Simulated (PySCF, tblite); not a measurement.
# CHBrOPb: diradical character, part 2 of 3

tblite 0.8.0 and PySCF 2.14.0. Atoms count from 0. The steps go on from the part before.

### 7 Diradical character: HF/def2-SVP, geometry of multiplicity 3

What the job is given:

```
{"job": {"kind": "bs", "xc": "HF", "basis": "def2-SVP", "rks": true, "grid": 1}, "charge": 0, "high_spin_multiplicity": 3}
Pb     0.859536     1.342800     0.551881
Br     2.581406     0.481489    -1.230474
C     -0.877693    -0.387784     0.387778
O     -0.829758    -1.360916    -0.284220
H     -1.716248    -0.069883     1.060164
```

Level: HF/def2-SVP high-spin, broken-symmetry and restricted single points, gas phase.

The program printed:

```text
high-spin state, multiplicity 3
final grid: 55840 points
cycle   1  E = -2876.3319479044  dE = -2.454e+01  |g| = 1.106e+00  |ddm| = 9.218e+00
cycle   2  E = -2876.7336002987  dE = -4.017e-01  |g| = 7.962e-01  |ddm| = 3.294e+00
cycle   3  E = -2877.1104682785  dE = -3.769e-01  |g| = 1.562e-01  |ddm| = 1.265e+00
cycle   4  E = -2877.1305203429  dE = -2.005e-02  |g| = 6.455e-02  |ddm| = 2.553e-01
cycle   5  E = -2877.1365369872  dE = -6.017e-03  |g| = 3.843e-02  |ddm| = 1.368e-01
cycle   6  E = -2877.1395703246  dE = -3.033e-03  |g| = 2.262e-02  |ddm| = 1.058e-01
cycle   7  E = -2877.1414622661  dE = -1.892e-03  |g| = 1.252e-02  |ddm| = 1.099e-01
cycle   8  E = -2877.1420432693  dE = -5.810e-04  |g| = 5.922e-03  |ddm| = 6.212e-02
cycle   9  E = -2877.1421927463  dE = -1.495e-04  |g| = 2.313e-03  |ddm| = 3.610e-02
cycle  10  E = -2877.1422186996  dE = -2.595e-05  |g| = 1.156e-03  |ddm| = 1.656e-02
cycle  11  E = -2877.1422232701  dE = -4.570e-06  |g| = 8.340e-04  |ddm| = 3.830e-03
cycle  12  E = -2877.1422267495  dE = -3.479e-06  |g| = 5.809e-04  |ddm| = 3.512e-03
cycle  13  E = -2877.1422292120  dE = -2.463e-06  |g| = 2.779e-04  |ddm| = 4.075e-03
cycle  14  E = -2877.1422297398  dE = -5.278e-07  |g| = 9.526e-05  |ddm| = 2.469e-03
cycle  15  E = -2877.1422297668  dE = -2.702e-08  |g| = 4.913e-05  |ddm| = 4.140e-04
cycle  16  E = -2877.1422297744  dE = -7.586e-09  |g| = 2.909e-05  |ddm| = 2.432e-04
converged SCF energy = -2877.1422297744

broken-symmetry state, M_S = 0, start: spins of the second site flipped
final grid: 28824 points
cycle   1  E = -2877.1346555943  dE = -9.863e-03  |g| = 3.936e-02  |ddm| = 1.586e-01
cycle   2  E = -2877.1365215211  dE = -1.866e-03  |g| = 1.873e-02  |ddm| = 7.152e-02
cycle   3  E = -2877.1371853915  dE = -6.639e-04  |g| = 5.759e-03  |ddm| = 6.499e-02
cycle   4  E = -2877.1372366117  dE = -5.122e-05  |g| = 3.624e-03  |ddm| = 1.410e-02
cycle   5  E = -2877.1372625300  dE = -2.592e-05  |g| = 1.273e-03  |ddm| = 1.295e-02
cycle   6  E = -2877.1372674303  dE = -4.900e-06  |g| = 8.114e-04  |ddm| = 4.662e-03
cycle   7  E = -2877.1372709901  dE = -3.560e-06  |g| = 6.014e-04  |ddm| = 4.451e-03
cycle   8  E = -2877.1372740093  dE = -3.019e-06  |g| = 5.440e-04  |ddm| = 4.041e-03
cycle   9  E = -2877.1372762267  dE = -2.217e-06  |g| = 5.410e-04  |ddm| = 2.952e-03
cycle  10  E = -2877.1372769358  dE = -7.090e-07  |g| = 5.437e-04  |ddm| = 9.428e-04
cycle  11  E = -2877.1372747328  dE =  2.203e-06  |g| = 5.291e-04  |ddm| = 3.121e-03
cycle  12  E = -2877.1372715733  dE =  3.160e-06  |g| = 4.857e-04  |ddm| = 5.727e-03
cycle  13  E = -2877.1372692807  dE =  2.293e-06  |g| = 4.106e-04  |ddm| = 6.525e-03
cycle  14  E = -2877.1372678355  dE =  1.445e-06  |g| = 3.210e-04  |ddm| = 8.275e-03
cycle  15  E = -2877.1372676242  dE =  2.113e-07  |g| = 2.044e-04  |ddm| = 5.205e-03
cycle  16  E = -2877.1372677074  dE = -8.317e-08  |g| = 1.425e-04  |ddm| = 3.157e-03
cycle  17  E = -2877.1372677942  dE = -8.678e-08  |g| = 8.988e-05  |ddm| = 1.656e-03
cycle  18  E = -2877.1372678361  dE = -4.198e-08  |g| = 5.687e-05  |ddm| = 7.561e-04
cycle  19  E = -2877.1372678543  dE = -1.817e-08  |g| = 3.895e-05  |ddm| = 5.167e-04
cycle  20  E = -2877.1372678618  dE = -7.537e-09  |g| = 3.485e-05  |ddm| = 1.938e-04
converged SCF energy = -2877.1372678618

<S^2> high spin = 2.0400, broken symmetry = 1.0443
E(HS) - E(BS) = -1089.01 cm-1
J_noodleman = 1089.01 cm-1
J_unprojected = 544.51 cm-1
J_yamaguchi = 1093.71 cm-1

restricted closed-shell singlet
final grid: 28824 points
cycle   1  E = -2877.1491052771  dE = -4.784e-02  |g| = 2.308e-01  |ddm| = 9.311e-01
cycle   2  E = -2877.1587400492  dE = -9.635e-03  |g| = 1.199e-01  |ddm| = 3.538e-01
cycle   3  E = -2877.1622204132  dE = -3.480e-03  |g| = 2.503e-02  |ddm| = 1.258e-01
cycle   4  E = -2877.1624767935  dE = -2.564e-04  |g| = 1.109e-02  |ddm| = 4.500e-02
cycle   5  E = -2877.1625726788  dE = -9.589e-05  |g| = 2.318e-03  |ddm| = 4.052e-02
cycle   6  E = -2877.1625765540  dE = -3.875e-06  |g| = 6.937e-04  |ddm| = 8.094e-03
cycle   7  E = -2877.1625768343  dE = -2.803e-07  |g| = 2.996e-04  |ddm| = 1.483e-03
cycle   8  E = -2877.1625768923  dE = -5.802e-08  |g| = 8.365e-05  |ddm| = 7.233e-04
cycle   9  E = -2877.1625768978  dE = -5.464e-09  |g| = 2.490e-05  |ddm| = 2.461e-04
converged SCF energy = -2877.1625768978
```

It took 5.3 s on 1 thread of Arm Neoverse N1, shared host; peak memory 0.38 GiB.

J and the spin gap of this run are not to be taken as properties: a closed-shell solution lies below the broken-symmetry one.

In short:

| quantity | value |
| --- | --- |
| closed shell less high spin | -12.8 kcal/mol |

### 8 Diradical character: BHandHLYP/def2-SVP, geometry of multiplicity 3

What the job is given:

```
{"job": {"kind": "bs", "xc": "BHandHLYP", "basis": "def2-SVP", "rks": true, "grid": 1}, "charge": 0, "high_spin_multiplicity": 3}
Pb     0.859536     1.342800     0.551881
Br     2.581406     0.481489    -1.230474
C     -0.877693    -0.387784     0.387778
O     -0.829758    -1.360916    -0.284220
H     -1.716248    -0.069883     1.060164
```

With the program's defaults for keys left out, this is: BHandHLYP/def2-SVP high-spin, broken-symmetry and restricted single points, gas phase.

The program printed:

```text
high-spin state, multiplicity 3
final grid: 28824 points
cycle   1  E = -2880.3392440149  dE = -1.274e-02  |g| = 6.031e-02  |ddm| = 3.396e-01
cycle   2  E = -2880.3400535642  dE = -8.095e-04  |g| = 5.458e-02  |ddm| = 1.160e-01
cycle   3  E = -2880.3414446382  dE = -1.391e-03  |g| = 1.812e-02  |ddm| = 5.944e-02
cycle   4  E = -2880.3416779116  dE = -2.333e-04  |g| = 7.636e-03  |ddm| = 2.476e-02
cycle   5  E = -2880.3418194881  dE = -1.416e-04  |g| = 2.864e-03  |ddm| = 3.068e-02
cycle   6  E = -2880.3418658563  dE = -4.637e-05  |g| = 1.681e-03  |ddm| = 1.969e-02
cycle   7  E = -2880.3418809682  dE = -1.511e-05  |g| = 7.958e-04  |ddm| = 1.280e-02
cycle   8  E = -2880.3418842727  dE = -3.304e-06  |g| = 5.450e-04  |ddm| = 5.390e-03
cycle   9  E = -2880.3418855179  dE = -1.245e-06  |g| = 3.131e-04  |ddm| = 3.917e-03
cycle  10  E = -2880.3418856783  dE = -1.604e-07  |g| = 1.565e-04  |ddm| = 9.457e-04
cycle  11  E = -2880.3418857335  dE = -5.519e-08  |g| = 4.694e-05  |ddm| = 6.922e-04
cycle  12  E = -2880.3418857406  dE = -7.065e-09  |g| = 2.343e-05  |ddm| = 1.894e-04
converged SCF energy = -2880.3418857406

broken-symmetry state, M_S = 0, start: spins of the second site flipped
final grid: 28824 points
cycle   1  E = -2880.3364967292  dE = -3.954e-03  |g| = 1.824e-02  |ddm| = 1.131e-01
cycle   2  E = -2880.3369458419  dE = -4.491e-04  |g| = 7.883e-03  |ddm| = 4.227e-02
cycle   3  E = -2880.3370491782  dE = -1.033e-04  |g| = 7.060e-03  |ddm| = 2.895e-02
cycle   4  E = -2880.3371246001  dE = -7.542e-05  |g| = 2.367e-03  |ddm| = 1.880e-02
cycle   5  E = -2880.3371731884  dE = -4.859e-05  |g| = 2.599e-03  |ddm| = 1.577e-02
cycle   6  E = -2880.3371968135  dE = -2.363e-05  |g| = 2.690e-03  |ddm| = 6.753e-03
cycle   7  E = -2880.3370671130  dE =  1.297e-04  |g| = 1.041e-03  |ddm| = 5.966e-02
cycle   8  E = -2880.3370638591  dE =  3.254e-06  |g| = 6.560e-04  |ddm| = 1.383e-02
cycle   9  E = -2880.3370659174  dE = -2.058e-06  |g| = 3.910e-04  |ddm| = 7.048e-03
cycle  10  E = -2880.3370664072  dE = -4.898e-07  |g| = 2.147e-04  |ddm| = 2.313e-03
cycle  11  E = -2880.3370665227  dE = -1.155e-07  |g| = 1.150e-04  |ddm| = 9.562e-04
cycle  12  E = -2880.3370665457  dE = -2.302e-08  |g| = 6.632e-05  |ddm| = 2.719e-04
cycle  13  E = -2880.3370665591  dE = -1.337e-08  |g| = 2.501e-05  |ddm| = 2.953e-04
cycle  14  E = -2880.3370665610  dE = -1.926e-09  |g| = 1.979e-05  |ddm| = 1.146e-04
converged SCF energy = -2880.3370665610

<S^2> high spin = 2.0131, broken symmetry = 1.0149
E(HS) - E(BS) = -1057.69 cm-1
J_noodleman = 1057.69 cm-1
J_unprojected = 528.84 cm-1
J_yamaguchi = 1059.60 cm-1

restricted closed-shell singlet
final grid: 28824 points
cycle   1  E = -2880.3325184981  dE =  9.722e-04  |g| = 3.825e-01  |ddm| = 1.090e+00
cycle   2  E = -2880.3244003299  dE =  8.118e-03  |g| = 4.472e-01  |ddm| = 9.367e-01
cycle   3  E = -2880.3705096909  dE = -4.611e-02  |g| = 5.356e-02  |ddm| = 4.508e-01
cycle   4  E = -2880.3711968099  dE = -6.871e-04  |g| = 1.440e-02  |ddm| = 6.332e-02
cycle   5  E = -2880.3712485164  dE = -5.171e-05  |g| = 1.885e-03  |ddm| = 1.321e-02
cycle   6  E = -2880.3712498606  dE = -1.344e-06  |g| = 8.862e-04  |ddm| = 3.691e-03
cycle   7  E = -2880.3712500875  dE = -2.269e-07  |g| = 2.520e-04  |ddm| = 1.452e-03
cycle   8  E = -2880.3712501104  dE = -2.289e-08  |g| = 6.325e-05  |ddm| = 4.577e-04
cycle   9  E = -2880.3712501121  dE = -1.689e-09  |g| = 1.574e-05  |ddm| = 1.159e-04
converged SCF energy = -2880.3712501121
```

Wall time 14 s (1 thread of Arm Neoverse N1, shared host); peak memory 0.39 GiB.

J and the spin gap of this run are not to be taken as properties: a closed-shell solution lies below the broken-symmetry one.

From this job:

```csv
quantity,value
closed shell less high spin,-18.4 kcal/mol
```

### 9 Diradical character: TPSS/def2-SVP, geometry of multiplicity 3

What the job is given:

```
{"job": {"kind": "bs", "xc": "TPSS", "basis": "def2-SVP", "rks": true, "grid": 2}, "charge": 0, "high_spin_multiplicity": 3}
Pb     0.859536     1.342800     0.551881
Br     2.581406     0.481489    -1.230474
C     -0.877693    -0.387784     0.387778
O     -0.829758    -1.360916    -0.284220
H     -1.716248    -0.069883     1.060164
```

Level: TPSS/def2-SVP high-spin, broken-symmetry and restricted single points, gas phase.

The program printed:

```text
high-spin state, multiplicity 3
final grid: 55840 points
cycle   1  E = -2880.3745318251  dE =  2.921e-03  |g| = 2.813e-01  |ddm| = 9.072e-01
cycle   2  E = -2880.1840775527  dE =  1.905e-01  |g| = 5.561e-01  |ddm| = 1.240e+00
cycle   3  E = -2880.4229495894  dE = -2.389e-01  |g| = 5.282e-02  |ddm| = 9.390e-01
cycle   4  E = -2880.4224370293  dE =  5.126e-04  |g| = 5.577e-02  |ddm| = 1.708e-01
cycle   5  E = -2880.4246393139  dE = -2.202e-03  |g| = 1.879e-02  |ddm| = 1.158e-01
cycle   6  E = -2880.4248076250  dE = -1.683e-04  |g| = 1.067e-02  |ddm| = 3.196e-02
cycle   7  E = -2880.4248651187  dE = -5.749e-05  |g| = 2.326e-03  |ddm| = 1.504e-02
cycle   8  E = -2880.4248693924  dE = -4.274e-06  |g| = 6.873e-04  |ddm| = 4.973e-03
cycle   9  E = -2880.4248699361  dE = -5.436e-07  |g| = 2.042e-04  |ddm| = 1.485e-03
cycle  10  E = -2880.4248699603  dE = -2.428e-08  |g| = 1.180e-04  |ddm| = 4.642e-04
cycle  11  E = -2880.4248699716  dE = -1.127e-08  |g| = 2.301e-05  |ddm| = 2.164e-04
cycle  12  E = -2880.4248699719  dE = -2.692e-10  |g| = 1.092e-05  |ddm| = 3.854e-05
converged SCF energy = -2880.4248699719

broken-symmetry state, M_S = 0, start: spins of the second site flipped
final grid: 55840 points
cycle   1  E = -2880.4338494462  dE = -1.663e-02  |g| = 1.295e-01  |ddm| = 1.251e+00
cycle   2  E = -2879.8405392137  dE =  5.933e-01  |g| = 8.236e-01  |ddm| = 1.780e+00
cycle   3  E = -2880.4452232330  dE = -6.047e-01  |g| = 4.804e-02  |ddm| = 1.754e+00
cycle   4  E = -2880.4441177559  dE =  1.105e-03  |g| = 6.995e-02  |ddm| = 1.408e-01
cycle   5  E = -2880.4467487229  dE = -2.631e-03  |g| = 6.238e-03  |ddm| = 9.297e-02
cycle   6  E = -2880.4467870519  dE = -3.833e-05  |g| = 3.637e-03  |ddm| = 2.470e-02
cycle   7  E = -2880.4467984134  dE = -1.136e-05  |g| = 9.752e-04  |ddm| = 8.243e-03
cycle   8  E = -2880.4467994716  dE = -1.058e-06  |g| = 5.163e-04  |ddm| = 3.521e-03
cycle   9  E = -2880.4467996013  dE = -1.297e-07  |g| = 4.386e-04  |ddm| = 1.671e-03
cycle  10  E = -2880.4467997538  dE = -1.525e-07  |g| = 7.736e-05  |ddm| = 8.814e-04
cycle  11  E = -2880.4467997603  dE = -6.467e-09  |g| = 2.841e-05  |ddm| = 2.838e-04
converged SCF energy = -2880.4467997603

<S^2> high spin = 2.0040, broken symmetry = 0.0000
E(HS) - E(BS) = 4813.03 cm-1
J_noodleman = -4813.03 cm-1
J_unprojected = -2406.52 cm-1
J_yamaguchi = -2401.72 cm-1

restricted closed-shell singlet
final grid: 55840 points
cycle   1  E = -2879.7166516609  dE =  7.096e-01  |g| = 1.308e+00  |ddm| = 2.533e+00
cycle   2  E = -2874.5061590011  dE =  5.210e+00  |g| = 4.155e+00  |ddm| = 6.668e+00
cycle   3  E = -2879.8045526458  dE = -5.298e+00  |g| = 1.595e+00  |ddm| = 5.778e+00
cycle   4  E = -2878.3389461730  dE =  1.466e+00  |g| = 1.906e+00  |ddm| = 2.815e+00
cycle   5  E = -2880.3962045034  dE = -2.057e+00  |g| = 3.488e-01  |ddm| = 2.617e+00
cycle   6  E = -2880.3740555602  dE =  2.215e-02  |g| = 4.374e-01  |ddm| = 1.280e+00
cycle   7  E = -2880.4465294846  dE = -7.247e-02  |g| = 3.750e-02  |ddm| = 6.732e-01
cycle   8  E = -2880.4466994339  dE = -1.699e-04  |g| = 1.769e-02  |ddm| = 5.399e-02
cycle   9  E = -2880.4467980496  dE = -9.862e-05  |g| = 1.900e-03  |ddm| = 2.466e-02
cycle  10  E = -2880.4467995551  dE = -1.506e-06  |g| = 7.689e-04  |ddm| = 4.306e-03
cycle  11  E = -2880.4467997488  dE = -1.937e-07  |g| = 2.389e-04  |ddm| = 1.523e-03
cycle  12  E = -2880.4467997631  dE = -1.424e-08  |g| = 4.579e-05  |ddm| = 3.463e-04
cycle  13  E = -2880.4467997640  dE = -8.849e-10  |g| = 9.661e-06  |ddm| = 1.010e-04
converged SCF energy = -2880.4467997640
```

It took 41 s on 1 thread of Arm Neoverse N1, shared host; peak memory 0.39 GiB.

The broken-symmetry state collapsed to a closed shell, so its J has no meaning.

In short:

```csv
quantity,value
closed shell less high spin,-13.8 kcal/mol
```

### 10 Diradical character: CASSCF and SC-NEVPT2/def2-SVP (2,2), geometry of multiplicity 3

What the job is given:

```
{"job": {"kind": "cas", "basis": "def2-SVP", "active": "natural", "max": 8, "xc": "HF"}, "charge": 0, "high_spin_multiplicity": 3}
Pb     0.859536     1.342800     0.551881
Br     2.581406     0.481489    -1.230474
C     -0.877693    -0.387784     0.387778
O     -0.829758    -1.360916    -0.284220
H     -1.716248    -0.069883     1.060164
```

Level: CASSCF and SC-NEVPT2/def2-SVP spin states, gas phase.

The program printed:

```text
start orbitals: natural orbitals of the high-spin HF determinant (converged)
active space: 2 electrons in 2 orbitals, 35 closed; orbitals optimised for multiplicities 3 1
macro   0  E = -2877.1248398656  dE =  0.000e+00  |g| = 5.025e-02
macro   1  E = -2877.1258641433  dE = -1.024e-03  |g| = 1.986e-02
macro   2  E = -2877.1261500548  dE = -2.859e-04  |g| = 1.090e-02
macro   3  E = -2877.1262126373  dE = -6.258e-05  |g| = 8.272e-03
macro   4  E = -2877.1262753609  dE = -6.272e-05  |g| = 9.267e-03
macro   5  E = -2877.1264159408  dE = -1.406e-04  |g| = 2.180e-02
macro   6  E = -2877.1212877819  step rejected
macro   7  E = -2877.1265285598  dE = -1.126e-04  |g| = 5.432e-02
macro   8  E = -2877.1269104099  dE = -3.819e-04  |g| = 5.028e-02
macro   9  E = -2877.1309562068  dE = -4.046e-03  |g| = 9.307e-02
macro  10  E = -2877.1350433263  dE = -4.087e-03  |g| = 7.268e-02
macro  11  E = -2877.1375673612  dE = -2.524e-03  |g| = 7.931e-02
macro  12  E = -2877.1389943849  dE = -1.427e-03  |g| = 5.837e-02
macro  13  E = -2877.1395758087  dE = -5.814e-04  |g| = 2.796e-02
macro  14  E = -2877.1399317236  dE = -3.559e-04  |g| = 2.179e-02
macro  15  E = -2877.1401436425  dE = -2.119e-04  |g| = 1.814e-02
macro  16  E = -2877.1403056558  dE = -1.620e-04  |g| = 9.802e-03
macro  17  E = -2877.1404174837  dE = -1.118e-04  |g| = 9.654e-03
macro  18  E = -2877.1404490733  dE = -3.159e-05  |g| = 6.429e-03
macro  19  E = -2877.1404772445  dE = -2.817e-05  |g| = 4.266e-03
macro  20  E = -2877.1404861780  dE = -8.933e-06  |g| = 2.525e-03
macro  21  E = -2877.1404890270  dE = -2.849e-06  |g| = 1.217e-03
macro  22  E = -2877.1404899043  dE = -8.772e-07  |g| = 5.804e-04
macro  23  E = -2877.1404902505  dE = -3.462e-07  |g| = 4.670e-04
macro  24  E = -2877.1404905629  dE = -3.124e-07  |g| = 5.468e-04
macro  25  E = -2877.1404907735  dE = -2.106e-07  |g| = 4.828e-04
macro  26  E = -2877.1404908711  dE = -9.757e-08  |g| = 2.687e-04
CASSCF converged, mean energy = -2877.1404908711
2S+1 = 3  root 0  E(CAS) = -2877.12152041  E(NEVPT2) = -2877.77834292  occupations 1.000 1.000
2S+1 = 1  root 0  E(CAS) = -2877.15946133  E(NEVPT2) = -2877.80155909  occupations 1.994 0.006
2S+1 = 1  root 1  E(CAS) = -2877.09868486  E(NEVPT2) = -2877.76403901  occupations 1.000 1.000
2S+1 = 1  root 2  E(CAS) = -2876.94693309  E(NEVPT2) = -2877.70248227  occupations 1.994 0.006
D(spin-spin) = 0.1042 cm-1, E/D = 0.071
```

Wall time 8.1 s (1 thread of Arm Neoverse N1, shared host); peak memory 0.42 GiB.

From this job:

```csv
quantity,value
low less high spin (NEVPT2),-14.6 kcal/mol
diradical index y0,0.01
```

### 11 Diradical character: CASSCF and SC-NEVPT2/def2-SVP (2,2), geometry of multiplicity 1

What the job is given:

```
{"job": {"kind": "cas", "basis": "def2-SVP", "active": "magnetic"}, "charge": 0, "high_spin_multiplicity": 3}
Pb     0.654151     1.471206     0.716676
Br     2.478154     0.706631    -1.015918
C     -0.810589    -0.463862     0.297753
O     -0.581176    -1.344545    -0.454409
H     -1.723297    -0.363724     0.941027
```

Level: CASSCF and SC-NEVPT2/def2-SVP spin states, gas phase.

The program printed:

```text
start orbitals: natural orbitals of the high-spin HF determinant (converged)
active space: 2 electrons in 2 orbitals, 35 closed; orbitals optimised for multiplicities 3 1
macro   0  E = -2877.1257361157  dE =  0.000e+00  |g| = 4.866e-02
macro   1  E = -2877.1266809593  dE = -9.448e-04  |g| = 1.901e-02
macro   2  E = -2877.1269368679  dE = -2.559e-04  |g| = 1.026e-02
macro   3  E = -2877.1269900475  dE = -5.318e-05  |g| = 7.985e-03
macro   4  E = -2877.1270207205  dE = -3.067e-05  |g| = 5.947e-03
macro   5  E = -2877.1270345330  dE = -1.381e-05  |g| = 5.184e-03
macro   6  E = -2877.1270449611  dE = -1.043e-05  |g| = 3.397e-03
macro   7  E = -2877.1270518089  dE = -6.848e-06  |g| = 2.145e-03
macro   8  E = -2877.1270560469  dE = -4.238e-06  |g| = 2.470e-03
macro   9  E = -2877.1270956898  dE = -3.964e-05  |g| = 1.211e-02
macro  10  E = -2877.1273727330  dE = -2.770e-04  |g| = 3.409e-02
macro  11  E = -2877.1292668986  dE = -1.894e-03  |g| = 1.225e-01
macro  12  E = -2877.0496648196  step rejected
macro  13  E = -2877.1248606063  step rejected
macro  14  E = -2877.1294612751  dE = -1.944e-04  |g| = 1.548e-01
macro  15  E = -2877.1310955329  dE = -1.634e-03  |g| = 1.320e-01
macro  16  E = -2877.1369838890  dE = -5.888e-03  |g| = 6.719e-02
macro  17  E = -2877.1382817260  dE = -1.298e-03  |g| = 4.183e-02
macro  18  E = -2877.1394063813  dE = -1.125e-03  |g| = 3.327e-02
macro  19  E = -2877.1400821944  dE = -6.758e-04  |g| = 3.010e-02
macro  20  E = -2877.1405575037  dE = -4.753e-04  |g| = 1.976e-02
macro  21  E = -2877.1407861693  dE = -2.287e-04  |g| = 1.260e-02
macro  22  E = -2877.1408686732  dE = -8.250e-05  |g| = 8.182e-03
macro  23  E = -2877.1409004413  dE = -3.177e-05  |g| = 3.833e-03
macro  24  E = -2877.1409078531  dE = -7.412e-06  |g| = 1.890e-03
macro  25  E = -2877.1409095737  dE = -1.721e-06  |g| = 9.397e-04
macro  26  E = -2877.1409101541  dE = -5.804e-07  |g| = 6.127e-04
macro  27  E = -2877.1409104643  dE = -3.102e-07  |g| = 4.688e-04
macro  28  E = -2877.1409106699  dE = -2.056e-07  |g| = 4.081e-04
macro  29  E = -2877.1409108325  dE = -1.626e-07  |g| = 3.509e-04
macro  30  E = -2877.1409109222  dE = -8.974e-08  |g| = 2.547e-04
CASSCF converged, mean energy = -2877.1409109222
2S+1 = 3  root 0  E(CAS) = -2877.12141408  E(NEVPT2) = -2877.77843450  occupations 1.000 1.000
2S+1 = 1  root 0  E(CAS) = -2877.16040776  E(NEVPT2) = -2877.80289960  occupations 1.995 0.005
2S+1 = 1  root 1  E(CAS) = -2877.09918235  E(NEVPT2) = -2877.76458452  occupations 1.001 0.999
2S+1 = 1  root 2  E(CAS) = -2876.94137520  E(NEVPT2) = -2877.70218452  occupations 1.995 0.005
D(spin-spin) = 0.1078 cm-1, E/D = 0.059
```

Run time: 8.8 s. Hardware: 1 thread of Arm Neoverse N1, shared host; peak memory 0.42 GiB.

Key values:

| quantity | value |
| --- | --- |
| low less high spin (NEVPT2) | -15.4 kcal/mol |
| diradical index y0 | 0.01 |

[end of part 2 of 3]
